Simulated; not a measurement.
# ZnH2: what a guessed cell relaxes into, part 3 of 3

The task: take a trial cell of ZnH2 to zero force and stress.

DFT PBE, scalar-relativistic, plane waves, PAW. Earlier steps stand in the parts before.

**4. Full relaxation**

The end of the coarse run is the new start.

The input, input.yaml:

```yaml
crystal:
  lattice:
    - [3.2894755967, 0.0, 0.0]
    - [-1.6447377983, 2.8487694319, 0.0]
    - [0.0, 0.0, 23.8]
  atoms:
    - { symbol: Zn, position: [0.0, 0.0, 0.2941176471] }
    - { symbol: H, position: [0.3333333333, 0.6666666667, 0.2941176471] }
    - { symbol: H, position: [0.6666666667, 0.3333333333, 0.2941176471] }
  periodic: [true, true, false]
basis:
  ecutwfc: 420
kpoints:
  mp_grid: { grid: [18, 18, 1] }
hamiltonian:
  xc: pbe
scf:
  occupations: { method: gaussian, width: 0.1 }
output:
  forces: true
  stress: true
  eigenvalues: true
  write_density: true
  write_potential: true
  elf: true
  volumetric_format: npy
relax:
  adjacent_minimum: "off"
  f_tol: 0.01
  max_steps: 80
  cell: { stress_2d_tol: 0.02 }
```

On the command line:

```sh
$ dft run input.yaml --threads 1 --pin off --max-ram 2048MiB --backend cpu --events-out ev --progress --plain --runs-dir out
```

Log:

```text
Warning: RAYON_NUM_THREADS=1 ignored (pool sized by the plan → 1); use --threads N
[... 9 set-up lines as earlier in the session ...]
Crystal: 3 atoms, lattice volume = 223.029 Å³
Basis set: ecut = 420 eV, 4423 PW (Γ), exchange–correlation on 48×48×320 points (8 copies of the dense FFT grid, shifted against one another)
Bands: 11, of which v1, the nominal top of the filled ones, is band 7 counted from 1 (6 counted from 0)
[... 1 set-up line as earlier in the session ...]
Space group: P6/mmm (ITA 191), of the structure as read, at distance tolerance 6.1e-5 Å
k-points: 37 of 324
[... 8 set-up lines as earlier in the session ...]
SCF iter   1: F=—  HF=-3348.294808 eV  |F-HF|=—  |Δ(HF+E_count)|=         —  Δρ=2.30e-3  dr2=1.58e-2  ethr=1.77e-3  ⟨swp⟩=9.2  Hψ=3576  notcnv=0
preconditioner: auto → LDOS  [insulator: Δε(μ)=0.122 eV  Ē_g=10.672 eV  σ=0.100 eV  W_gap=0.52  n_scr=12 (ndim 8)  ℏωp=9.3 eV  f_vac=0.811  D(μ)=0.64/eV (n_scr^D=4)  ε∞_Penn≈1.8  β→1.0]
SCF iter   2: F=—  HF=-3348.304241 eV  |F-HF|=—  |Δ(HF+E_count)|=   9.43e-3  Δρ=1.40e-3  dr2=2.68e-3  ethr=1.13e-4  ⟨swp⟩=2.3  Hψ=1125  notcnv=0
SCF iter   3: F=—  HF=-3348.307040 eV  |F-HF|=—  |Δ(HF+E_count)|=   2.80e-3  Δρ=2.24e-3  dr2=6.12e-3  ethr=1.91e-5  ⟨swp⟩=3.1  Hψ=1041  notcnv=0  recentre
SCF iter   4: F=—  HF=-3348.303681 eV  |F-HF|=—  |Δ(HF+E_count)|=   3.36e-3  Δρ=1.02e-4  dr2=1.70e-5  ethr=1.91e-5  ⟨swp⟩=2.0  Hψ=1003  notcnv=0
SCF iter   5: F=—  HF=-3348.303707 eV  |F-HF|=—  |Δ(HF+E_count)|=   2.55e-5  Δρ=1.35e-5  dr2=1.96e-7  ethr=1.21e-7  ⟨swp⟩=3.2  Hψ=906  notcnv=0
iter 6 did not close the SCF: its close was put off until two iterations running show no level that it waits for move by more than its bar (scf_convergence_deferred on its scf_iter line)
SCF iter   6: F=-3348.303708 eV  HF=-3348.303708 eV  |F-HF|=2.28e-8  |Δ(HF+E_count)|=   1.04e-6  Δρ=1.37e-6  dr2=4.60e-9  ethr=7.14e-10  ⟨swp⟩=19.0  Hψ=4342  notcnv=0
iter 7 did not close the SCF: its close was put off until two iterations running show no level that it waits for move by more than its bar (scf_convergence_deferred on its scf_iter line)
SCF iter   7: F=-3348.303708 eV  HF=-3348.303708 eV  |F-HF|=7.42e-10  |Δ(HF+E_count)|=   2.38e-8  Δρ=2.88e-7  dr2=2.30e-10  ethr=3.29e-11  ⟨swp⟩=8.1  Hψ=2939  notcnv=0
SCF iter   8: F=-3348.303708 eV  HF=-3348.303708 eV  |F-HF|=2.36e-11  |Δ(HF+E_count)|=  8.05e-10  Δρ=4.52e-8  dr2=6.80e-12  ethr=1.64e-12  ⟨swp⟩=6.0  Hψ=2374  notcnv=0
SCF 1 converged in 8 iterations: F = -3348.303708 eV  dr2 = 6.80e-12
relax step   1: F+E_penalty+E_count = -3348.30370784 eV  Δ(F+E_penalty+E_count) = +0.000e0 eV  max|allowed force component| = 1.195e-17 eV/Å  Δτ_max = 0.0000 Å  P = +0.911 N/m  Ω = 223.029 Å³  fix = [c, alpha, beta]  reactions: c +0.000 N/m  (8 SCF iters, dr2 threshold 1.00e-7 eV, accepted)
Crystal: 3 atoms, lattice volume = 226.253 Å³
Basis set: ecut = 420 eV, 4507 PW (Γ), exchange–correlation on 48×48×320 points (8 copies of the dense FFT grid, shifted against one another)
[... 2 set-up lines as earlier in the session ...]
iter 1 solved again at ethr=2.92e-6 eV; its pass at ethr=3.10e-3 eV (dr2=4.09e-4 eV) is discarded
SCF iter   1: F=—  HF=-3348.308975 eV  |F-HF|=—  |Δ(HF+E_count)|=         —  Δρ=4.82e-4  dr2=3.74e-4  ethr=2.92e-6  ⟨swp⟩=3.1  Hψ=3425  notcnv=0
preconditioner: auto → LDOS  [metal: Δε(μ)=0.087 eV  Ē_g=10.518 eV  σ=0.100 eV  W_gap=0.44  n_scr=12 (ndim 8)  ℏωp=9.2 eV  f_vac=0.805  D(μ)=0.83/eV (n_scr^D=6)  β→1.0]
SCF iter   2: F=—  HF=-3348.309023 eV  |F-HF|=—  |Δ(HF+E_count)|=   4.77e-5  Δρ=5.31e-4  dr2=3.32e-4  ethr=2.67e-6  ⟨swp⟩=2.0  Hψ=668  notcnv=0
SCF iter   3: F=—  HF=-3348.308871 eV  |F-HF|=—  |Δ(HF+E_count)|=   1.52e-4  Δρ=7.42e-5  dr2=1.04e-5  ethr=2.37e-6  ⟨swp⟩=2.1  Hψ=649  notcnv=0
SCF iter   4: F=—  HF=-3348.308868 eV  |F-HF|=—  |Δ(HF+E_count)|=   2.66e-6  Δρ=2.54e-5  dr2=1.09e-6  ethr=7.45e-8  ⟨swp⟩=2.4  Hψ=702  notcnv=0
SCF iter   5: F=-3348.308869 eV  HF=-3348.308869 eV  |F-HF|=2.32e-8  |Δ(HF+E_count)|=   8.66e-7  Δρ=1.99e-6  dr2=1.70e-8  ethr=2.14e-9  ⟨swp⟩=16.1  Hψ=4173  notcnv=0
SCF 2 converged in 5 iterations: F = -3348.308869 eV  dr2 = 1.70e-8
relax step   2: F+E_penalty+E_count = -3348.30886929 eV  Δ(F+E_penalty+E_count) = -5.161e-3 eV  max|allowed force component| = 3.277e-18 eV/Å  Δτ_max = 0.0000 Å  P = +0.466 N/m  Ω = 226.253 Å³  energy of the carried Pulay correction = -6.196e-4 eV  fix = [c, alpha, beta]  reactions: c +0.000 N/m  (5 SCF iters, dr2 threshold 3.00e-7 eV, accepted)
Crystal: 3 atoms, lattice volume = 229.701 Å³
Basis set: ecut = 420 eV, 4567 PW (Γ), exchange–correlation on 48×48×320 points (8 copies of the dense FFT grid, shifted against one another)
iter 1 solved again at ethr=3.16e-6 eV; its pass at ethr=3.10e-3 eV (dr2=4.42e-4 eV) is discarded
SCF iter   1: F=—  HF=-3348.310575 eV  |F-HF|=—  |Δ(HF+E_count)|=         —  Δρ=4.84e-4  dr2=3.91e-4  ethr=3.16e-6  ⟨swp⟩=2.9  Hψ=3421  notcnv=0
preconditioner: auto → LDOS  [metal: Δε(μ)=0.098 eV  Ē_g=10.439 eV  σ=0.100 eV  W_gap=0.47  n_scr=12 (ndim 8)  ℏωp=9.2 eV  f_vac=0.807  D(μ)=0.89/eV (n_scr^D=6)  β→1.0]
SCF iter   2: F=—  HF=-3348.310648 eV  |F-HF|=—  |Δ(HF+E_count)|=   7.36e-5  Δρ=5.70e-4  dr2=3.91e-4  ethr=2.79e-6  ⟨swp⟩=2.0  Hψ=667  notcnv=0
SCF iter   3: F=—  HF=-3348.310467 eV  |F-HF|=—  |Δ(HF+E_count)|=   1.81e-4  Δρ=7.33e-5  dr2=1.10e-5  ethr=2.79e-6  ⟨swp⟩=2.1  Hψ=643  notcnv=0
SCF iter   4: F=—  HF=-3348.310464 eV  |F-HF|=—  |Δ(HF+E_count)|=   2.62e-6  Δρ=2.53e-5  dr2=1.45e-6  ethr=7.87e-8  ⟨swp⟩=2.1  Hψ=646  notcnv=0
SCF iter   5: F=-3348.310465 eV  HF=-3348.310465 eV  |F-HF|=2.52e-8  |Δ(HF+E_count)|=   8.33e-7  Δρ=3.24e-6  dr2=2.95e-8  ethr=2.14e-9  ⟨swp⟩=16.0  Hψ=4131  notcnv=0
SCF 3 converged in 5 iterations: F = -3348.310465 eV  dr2 = 2.95e-8
relax step   3: F+E_penalty+E_count = -3348.31046519 eV  Δ(F+E_penalty+E_count) = -1.596e-3 eV  max|allowed force component| = 1.156e-18 eV/Å  Δτ_max = 0.0000 Å  P = +0.039 N/m  Ω = 229.701 Å³  energy of the carried Pulay correction = -1.273e-3 eV  fix = [c, alpha, beta]  reactions: c +0.000 N/m  (5 SCF iters, dr2 threshold 3.00e-7 eV, accepted)
Crystal: 3 atoms, lattice volume = 230.018 Å³
iter 1 solved again at ethr=2.82e-8 eV; its pass at ethr=3.10e-3 eV (dr2=3.94e-6 eV) is discarded
SCF iter   1: F=—  HF=-3348.310428 eV  |F-HF|=—  |Δ(HF+E_count)|=         —  Δρ=4.25e-5  dr2=3.07e-6  ethr=2.82e-8  ⟨swp⟩=3.0  Hψ=3287  notcnv=0
preconditioner: auto → LDOS  [metal: Δε(μ)=0.103 eV  Ē_g=10.405 eV  σ=0.100 eV  W_gap=0.49  n_scr=12 (ndim 8)  ℏωp=9.2 eV  f_vac=0.808  D(μ)=0.89/eV (n_scr^D=6)  β→1.0]
SCF iter   2: F=—  HF=-3348.310423 eV  |F-HF|=—  |Δ(HF+E_count)|=   4.23e-6  Δρ=5.13e-5  dr2=3.20e-6  ethr=2.19e-8  ⟨swp⟩=2.0  Hψ=667  notcnv=0
SCF iter   3: F=—  HF=-3348.310422 eV  |F-HF|=—  |Δ(HF+E_count)|=   1.05e-6  Δρ=1.78e-5  dr2=4.52e-7  ethr=2.19e-8  ⟨swp⟩=2.0  Hψ=664  notcnv=0
SCF iter   4: F=—  HF=-3348.310422 eV  |F-HF|=—  |Δ(HF+E_count)|=   2.09e-7  Δρ=3.01e-6  dr2=2.05e-8  ethr=3.23e-9  ⟨swp⟩=2.9  Hψ=786  notcnv=0
SCF iter   5: F=-3348.310422 eV  HF=-3348.310422 eV  |F-HF|=5.84e-10  |Δ(HF+E_count)|=   3.69e-9  Δρ=5.71e-7  dr2=7.04e-10  ethr=2.68e-11  ⟨swp⟩=9.0  Hψ=3389  notcnv=0
SCF 4 converged in 5 iterations: F = -3348.310422 eV  dr2 = 7.04e-10
relax step   4: F+E_penalty+E_count = -3348.31042222 eV  Δ(F+E_penalty+E_count) = +4.297e-5 eV  max|allowed force component| = 2.506e-18 eV/Å  Δτ_max = 0.0000 Å  P = +0.001 N/m  Ω = 230.018 Å³  energy of the carried Pulay correction = -1.332e-3 eV  fix = [c, alpha, beta]  reactions: c +0.000 N/m  (5 SCF iters, dr2 threshold 3.75e-9 eV, accepted)
[... 1 set-up line as earlier in the session ...]
iter 1 solved again at ethr=3.89e-7 eV; its pass at ethr=3.10e-3 eV (dr2=5.45e-5 eV) is discarded
SCF iter   1: F=—  HF=-3348.307761 eV  |F-HF|=—  |Δ(HF+E_count)|=         —  Δρ=1.81e-4  dr2=3.01e-5  ethr=3.89e-7  ⟨swp⟩=4.2  Hψ=5050  notcnv=0
preconditioner: auto → LDOS  [metal: Δε(μ)=0.092 eV  Ē_g=10.347 eV  σ=0.100 eV  W_gap=0.44  n_scr=12 (ndim 8)  ℏωp=9.2 eV  f_vac=0.808  D(μ)=0.89/eV (n_scr^D=6)  β→1.0]
SCF iter   2: F=—  HF=-3348.311843 eV  |F-HF|=—  |Δ(HF+E_count)|=   4.08e-3  Δρ=8.69e-5  dr2=2.68e-5  ethr=2.15e-7  ⟨swp⟩=2.3  Hψ=825  notcnv=0
SCF iter   3: F=—  HF=-3348.311672 eV  |F-HF|=—  |Δ(HF+E_count)|=   1.71e-4  Δρ=3.97e-5  dr2=5.64e-6  ethr=1.92e-7  ⟨swp⟩=2.1  Hψ=627  notcnv=0
SCF iter   4: F=—  HF=-3348.311624 eV  |F-HF|=—  |Δ(HF+E_count)|=   4.81e-5  Δρ=3.13e-5  dr2=3.54e-6  ethr=4.03e-8  ⟨swp⟩=2.8  Hψ=780  notcnv=0
SCF iter   5: F=—  HF=-3348.311812 eV  |F-HF|=—  |Δ(HF+E_count)|=   1.88e-4  Δρ=5.46e-6  dr2=5.83e-8  ethr=2.53e-8  ⟨swp⟩=2.4  Hψ=548  notcnv=0
SCF iter   6: F=—  HF=-3348.311825 eV  |F-HF|=—  |Δ(HF+E_count)|=   1.36e-5  Δρ=1.33e-6  dr2=1.50e-8  ethr=4.16e-10  ⟨swp⟩=2.4  Hψ=657  notcnv=0
SCF iter   7: F=—  HF=-3348.311826 eV  |F-HF|=—  |Δ(HF+E_count)|=   2.28e-8  Δρ=4.90e-7  dr2=1.51e-9  ethr=1.07e-10  ⟨swp⟩=2.6  Hψ=700  notcnv=0
SCF iter   8: F=—  HF=-3348.311826 eV  |F-HF|=—  |Δ(HF+E_count)|=   5.49e-9  Δρ=3.56e-8  dr2=6.47e-12  ethr=1.08e-11  ⟨swp⟩=2.6  Hψ=701  notcnv=0
SCF iter   9: F=-3348.311826 eV  HF=-3348.311826 eV  |F-HF|=5.91e-12  |Δ(HF+E_count)|=  7.32e-11  Δρ=1.56e-8  dr2=6.72e-13  ethr=1.00e-12  ⟨swp⟩=11.9  Hψ=2808  notcnv=0
SCF 5 converged in 9 iterations: F = -3348.311826 eV  dr2 = 6.72e-13
relax step   5: F+E_penalty+E_count = -3348.31182552 eV  Δ(F+E_penalty+E_count) = -1.403e-3 eV  max|allowed force component| = 1.542e-18 eV/Å  Δτ_max = 0.0000 Å  P = +0.009 N/m  Ω = 230.018 Å³  fix = [c, alpha, beta]  reactions: c +0.000 N/m  stress off target by 8.57e-3 N/m on what of the cell is left free  SCF on the basis re-selected at this cell (its energy is not comparable with the rows above)  (9 SCF iters)
basis re-selected at this cell: Δ(F+E_penalty+E_count) = -1.403e-3 eV, ΔP = +0.007 N/m vs the last step (what re-selecting the basis moved, of the pressure what is left beyond the Pulay correction that the steps carried, after the strain that the cell walked since its last selection, with what the two solves' SCF thresholds leave and, on support functions, any second-order correction that the steps lacked; it is no measure of the basis error at this ecutwfc). This SCF's stress stands 8.57e-3 N/m from its target on what of the cell is left free (relax.cell.stress_2d_tol is 2.00e-2 N/m) and its largest allowed force component is 1.54e-18 eV/Å (relax.f_tol is 1.00e-2 eV/Å): within both
WARN: The output density's exchange-correlation potential varies sharply where the density is thin. Do not read a vacuum level from v_tot or v_xc, or from such a field of the output density. On a cell that repeats whose density bears no net charge and no dipole along the vacuum's axis use v_es (v_loc + v_h of the components); under efield.dipole_correction with no amplitude use v_es + v_field, which holds any external_charges[].barrier, or the levels of the report's work_function block, which leave it out; under a non-zero efield.amplitude the vacuum is tilted and has no level; on a cell that repeats and bears such a dipole with no correction it is tilted too, and efield.dipole_correction with no amplitude gives each side of its ramp a level where efield: is served; in a cell that repeats whose density bears a net charge (total_charge, or a fill off its count) it is curved and has none; of a slab under crystal.periodic whose density bears no net charge use v_es, which has a level on each side, short of where the two are joined; of another it falls or rises all the way out and has none; of a slab beside external_charges read slab_vacuum_level instead, which it has where they leave it neutral. The grid or the basis barely resolves most such structure, and the values can differ between equally converged runs; as a rule a tighter scf.convergence.dr2_threshold does not remove it. Where the density itself ripples (under the LDA too) a higher basis.ecutwfc lessens it. The files hold the spikes' plane waves up to the density's cutoff. Files: v_tot_of_output_density and the like, and their columns of v_z.tsv (output.write_potential); v_xc_of_output_density and the like, and their columns of v_comp_z.tsv (output.write_potential_components). Measured: with its Gaussian average of σ = 0.25 Å subtracted twice, the exchange-correlation potential is over 0.1 eV at 16 of the grid points where the equally averaged density (valence and model cores) is under 1e-3 e/Å³, and 0.167 eV at the most among them, at an averaged density of 2.1e-8 e/Å³. The input density's (outcome.potential() and, of a run that writes arrays, v_tot and v_xc) is over 0.1 eV, so measured, at 3 points of its own thin density, 0.122 eV at the most. See output.write_potential in the manual, Limitations
SCF converged after 9 iterations
Free energy (F): -3348.311826 eV
Harris-Foulkes:  -3348.311826 eV  (|F-HF|=5.91e-12)
Internal energy: -3348.307398 eV  (E = F + TS)
E sigma→0 (E₀):  -3348.309612 eV
Entropy (-TS):   -0.004427 eV (-1.476 meV/atom)
Fermi energy:    -3.338808 eV
--- Per-component energies (eV) ---
  E_band       = -141.404655
  E_kinetic    = 155.517089
  E_local      = -11766.407145  (includes V_loc(G=0)·N_el)
  E_nonlocal   = 615.431777
  E_hartree    = 5661.400619
  E_xc         = -153.467781
  E_vxc        = -72.853581  (∫ρ·V_xc dr)
  E_paw        = -1827.477390  (= ΣΔE_a)
  E_vpaw       = -395.891791  (= ΣTr[D̂ρ^β])
  E_aug_tail   = -0.002334  (compensation charges beyond the density's cutoff)
  E_ewald      = 3966.697767
  E_smearing   = -0.004427  (= −TS)
  E_closure    = 0.000000  (closes the sum)
  Σ components = -3348.311826   (vs F -3348.311826, Δ=0.00e0)
--- Forces (eV/Å), atoms counted from 1 ---
  atom   1  Zn     0.00000000     0.00000000     0.00000000
  atom   2  H     -0.00000000     0.00000000     0.00000000
  atom   3  H      0.00000000    -0.00000000     0.00000000
  max |Σ_I F_I| component: 5.78e-19 eV/Å
--- 2D stress c σ (N/m, compression-positive) ---
        0.008568       0.000000       0.000000
        0.000000       0.008568       0.000000
        0.000000       0.000000       0.000000
  P = ½ c Tr σ = 0.0086 N/m
--- Band table (eV; the first three rows and the last of 37) ---
  k-point 0: bands = ["-13.5980", "-10.8925", "-10.8925", "-10.7537", "-10.7537", "-10.5485", "-3.7892", "-1.2334 (-1.2333°)", "-0.8654 (-0.8667°)", "-0.0747", "0.4628"]
  k-point 1: bands = ["-13.5448", "-10.9067", "-10.8849", "-10.7593", "-10.7546", "-10.5458", "-3.7290", "-1.3193 (-1.3192°)", "-0.8173 (-0.8186°)", "-0.0190", "0.5128"]
  k-point 2: bands = ["-13.3867", "-10.9469", "-10.8626", "-10.7753", "-10.7574", "-10.5375", "-3.5494", "-1.5939 (-1.5939°)", "-0.6766 (-0.6777°)", "0.1480", "0.6570"]
  k-point 36: bands = ["-11.2700", "-11.2700", "-10.8654", "-10.8654", "-10.8416", "-7.5015", "-7.5015", "-4.9323", "1.0318", "3.3199", "3.3199"]
  ° read free of the cell's end (the report's vacuum.weakly_bound_levels)
--- Relaxed structure (4 steps of the walk, 4 accepted, 1 SCFs on fresh bases) ---
  F+E_penalty+E_count = -3348.31182552 eV   max|allowed force component| = 1.542e-18 eV/Å   (the final SCF, on the basis selected at the relaxed cell)
  cell:  # Å, volume = 230.0182 Å³
    - [3.340621645857317, -2.93163568881867e-11, 0.0]
    - [-1.67031082290327, 2.8930632097592777, 0.0]
    - [0.0, 0.0, 23.8]
  atoms:
    - { symbol: Zn, position: [3.1522511152810576e-35, -9.389677769550723e-35, 0.29411764710000005] }
    - { symbol: H, position: [0.3333333333333333, 0.6666666666666667, 0.29411764710000005] }
    - { symbol: H, position: [0.6666666666666667, 0.33333333333333337, 0.29411764710000005] }
```

Run time: 35 s. Hardware: 1 thread of Arm Neoverse V1, shared host; peak memory 0.47 GiB.

Relaxation path:

```tsv
step	energy from step 1 (eV/cell)	largest force component (eV/Å)	area (Å²)
1	0.0000	0.0000	9.371
2	-0.0052	0.0000	9.506
3	-0.0068	0.0000	9.651
4	-0.0067	0.0000	9.665
5	-0.0081	0.0000	9.665
```

Step 1 is the start. The plane-wave basis is chosen anew at step 5, where the geometry repeats and the energy can jump.

```tsv
	before	after
a (Å)	3.289	3.341
b (Å)	3.289	3.341
γ (°)	120.0	120.0
area (Å²/atom)	3.12	3.22
thickness between outermost nuclei (Å)	0.00	0.00
shortest distance (Å)	1.899	1.929
layer group	p6/mmm (No. 80)	p6/mmm (No. 80)
```

Density in a lattice plane of the grid's cell (edges 3.34 and 3.34 Å, at 0.294 of the third edge), which holds Zn and H.

Values in e/Å³, 12 rows by 12 columns:
```
21.25  6.47  1.14  0.41  0.29  0.27  0.28  0.29  0.39  0.98  4.89 18.23
 3.34  1.14  0.46  0.34  0.42  0.48  0.41  0.33  0.44  0.97  2.72  4.89
 0.65  0.41  0.34  0.53  0.89  0.87  0.51  0.33  0.38  0.63  0.97  0.98
 0.30  0.29  0.42  0.89  1.40  0.87  0.42  0.28  0.29  0.38  0.44  0.39
 0.24  0.27  0.48  0.87  0.87  0.48  0.28  0.24  0.28  0.33  0.33  0.29
 0.23  0.28  0.41  0.51  0.42  0.28  0.24  0.28  0.42  0.51  0.41  0.28
 0.24  0.29  0.33  0.33  0.28  0.24  0.28  0.48  0.87  0.87  0.48  0.27
 0.30  0.39  0.44  0.38  0.29  0.28  0.42  0.87  1.40  0.89  0.42  0.29
 0.65  0.98  0.97  0.63  0.38  0.33  0.51  0.87  0.89  0.53  0.34  0.41
 3.34  4.89  2.72  0.97  0.44  0.33  0.41  0.48  0.42  0.34  0.46  1.14
21.25 18.23  4.89  0.98  0.39  0.29  0.28  0.27  0.29  0.41  1.14  6.47
45.62 21.25  3.34  0.65  0.30  0.24  0.23  0.24  0.30  0.65  3.34 21.25
```
Columns run along the first of these edges and rows up along the second, over one cell in 12 and 12 even steps from the bottom left corner. Atoms in the plane (fractional): Zn at (0.00, 1.00), H at (0.33, 0.67), H at (0.67, 0.33).

ELF in the same plane.

Ten even steps from '0' (0.00) to '9' (1.00):
```
000011222344443222100000
000112234566553221100000
001122356788764221100000
111224678999864222110000
122246899999864222111111
223468999999864222222222
234689999999753222222222
335789999997643333333333
345789999876434455665543
345678887654445678887654
334556655443467899998754
333333333334679999998753
222222222235799999998643
222222222246899999986432
111111122246899999864222
100001122246899987642211
000000112246788765322110
000000112235566543221100
000000122234444322211000
000001122233333222110000
```
Columns run along the first of these edges and rows up along the second, over one cell in 24 and 20 even steps from the bottom left corner. Atoms in the plane (fractional): Zn at (0.00, 1.00), H at (0.33, 0.67), H at (0.67, 0.33).

Both are smooth fields of the valence electrons: close to the nuclei they are not physical.

The highest ELF values outside the cores: 1.00 at H.

**5. The same system, input altered**

The input, input.yaml:

```yaml
crystal:
  lattice:
    - [3.3406216459, 0.0, 0.0]
    - [-1.6703108229, 2.8930632098, 0.0]
    - [0.0, 0.0, 23.8]
  atoms:
    - { symbol: Zn, position: [0.0, 0.0, 0.2941176471] }
    - { symbol: H, position: [0.3333333333, 0.6666666667, 0.2941176471] }
    - { symbol: H, position: [0.6666666667, 0.3333333333, 0.2941176471] }
  periodic: [true, true, false]
basis:
  ecutwfc: "20 eV"
kpoints:
  mp_grid: { grid: [18, 18, 1] }
hamiltonian:
  xc: pbe
scf:
  occupations: { method: gaussian, width: 0.1 }
  max_iter: 50
output:
  forces: true
  eigenvalues: true
  stress: true
```

On the command line:

```sh
$ dft run input.yaml --threads 1 --pin off --max-ram 2048MiB --backend cpu --events-out ev --progress --plain --runs-dir out
```

Log (excerpt; [...] marks lines left out):

```text
Warning: basis.ecutwfc = 20 eV is below the records' recommended 420 eV, and the density's cutoff is lower with it unless basis.ecutrho_ratio is high enough to keep the records' density cutoff: compare with a run at a higher cutoff
Warning: RAYON_NUM_THREADS=1 ignored (pool sized by the plan → 1); use --threads N
[...]
[... 4 set-up lines as earlier in the session ...]
[...]
--- Forces (eV/Å), atoms counted from 1 ---
  atom   1  Zn    -0.00000000     0.00000000     0.00000000
  atom   2  H      0.00000000    -0.00000000     0.00000000
  atom   3  H     -0.00000000    -0.00000000    -0.00000000
[...]
--- 2D stress c σ (N/m, compression-positive) ---
      541.979419      -0.000000       0.000000
        0.000000     541.979419       0.000000
        0.000000       0.000000       0.000000
  P = ½ c Tr σ = 541.9794 N/m
--- Band table (eV; the first three rows and the last of 37) ---
  k-point 0: bands = ["-105.4674", "-57.3740", "-47.4444", "-46.3661", "-46.3661", "-35.1264", "-35.1264", "-31.9058", "-29.4095", "-16.1191", "-9.5050", "-5.6714", "-2.4104", "0.4607", "3.0583"]
[...]
```

It took 1 s on 1 thread of Arm Neoverse V1, shared host; peak memory 0.24 GiB.

**6. A look at that input**

The program finished normally, with warnings (cutoff below recommended, slab electrons at coulomb cutoff). Its log warns: «basis.ecutwfc = 20 eV is below the records' recommended 420 eV ...»

The suspect setting: basis.ecutwfc is 20 eV. The cutoff lies far under what these potentials need. The potentials' recommended cutoff is 420 eV.

The way back: set basis.ecutwfc to 420.

```tsv
run	ending	energy change	gap (eV)	force (eV/Å)	cycles	time
step 4	converged	0	0.00	0.00	-	35 s
altered	converged	+325.54 eV/atom	0.00	0.00	16	1 s
```

Changing the cutoff moves the energy by +325.54 eV/atom. The lower cutoff gives the higher energy: the smaller basis describes the state less well. The log warns that the cutoff is under what these potentials recommend, so the shift is basis error.

**7. What came out**

This closing draws on all 3 parts. Changes of volume or cell count from the first structure of part 1.

```
                                                              quantity                                 value
                                symmetry at the end (tolerance 0.05 Å)           layer group p6/mmm (No. 80)
                                                          relaxed cell  a = 3.341 Å, b = 3.341 Å, γ = 120.0°
                                                                  area                          3.22 Å²/atom
                                    thickness between outermost nuclei                                0.00 Å
energy over the elements (uncorrected; H, N, O, F and Cl as molecules)                         +0.82 eV/atom
                                                       gap on the mesh                          none (metal)
```

The layer group p6/mmm (No. 80) is kept, and the area per atom shrinks by 23.4 % from the first guess. The formation energy is positive, so the separate elements lie lower. No finished test with a distortion of lower symmetry is shown, so the end may be a saddle point.
